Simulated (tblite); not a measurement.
# C6H9F3P: the cost of one run

Programs: tblite 0.8.0 and PySCF 2.14.0, with density-fitted response routines of our own. Each step states its level of theory. These are calculated values for one molecule, in the gas phase or a continuum, unless marked as measured. Atoms count from 0, in the outputs and in this text.

## (1) The molecule as given

19 atoms, charge 1, multiplicity 1; geometry from: force field or distance geometry start.

Bonds of the start (Å): C0–C1 1.31, C1–P2 1.78, P2–C3 1.82, C3–C4 1.50, P2–C5 1.76, C5–F6 1.38, C5–C7 1.32, C7–F8 1.37, C7–F9 1.36, C0–H10 1.11, C0–H11 1.08, C1–H12 1.11, P2–H13 1.42, C3–H14 1.11, C3–H15 1.14, C4–H16 1.12, C4–H17 1.12, C4–H18 1.12.

## (2) Relaxing the molecule with GFN2-xTB

The job: settings as JSON, then the geometry in Å.

```
{"job": {"kind": "relax", "xc": "GFN2-xTB", "basis": "xTB"}, "charge": 1, "multiplicity": 1}
C     -2.018200     1.742900    -0.240800
C     -0.828800     1.413500     0.185100
P     -0.075700    -0.189600     0.029600
C      1.703400     0.028400     0.342600
C      2.447500     0.257100    -0.939400
C     -0.681400    -1.428500     1.118900
F      0.230400    -2.059500     1.936500
C     -1.934700    -1.814800     1.240300
F     -2.233500    -2.805800     2.140700
F     -2.961600    -1.297100     0.507400
H     -2.375300     2.778400    -0.072100
H     -2.711800     1.090600    -0.749000
H     -0.242100     2.194800     0.715000
H     -0.229400    -0.606100    -1.321900
H      1.873000     0.825200     1.102500
H      2.063400    -0.960300     0.784300
H      2.145700    -0.525500    -1.679800
H      3.533100     0.077700    -0.729600
H      2.286100     1.287900    -1.347500
```

Started as:

```console
OMP_NUM_THREADS=1 python probes_run.py task.json out
```

This one command runs all jobs of the session in turn.

**Question.** How long does this first job take on 1 thread of Arm Neoverse V1, shared host, and how much memory does it need?

About 1.1 s, with a peak of 0.18 GiB.
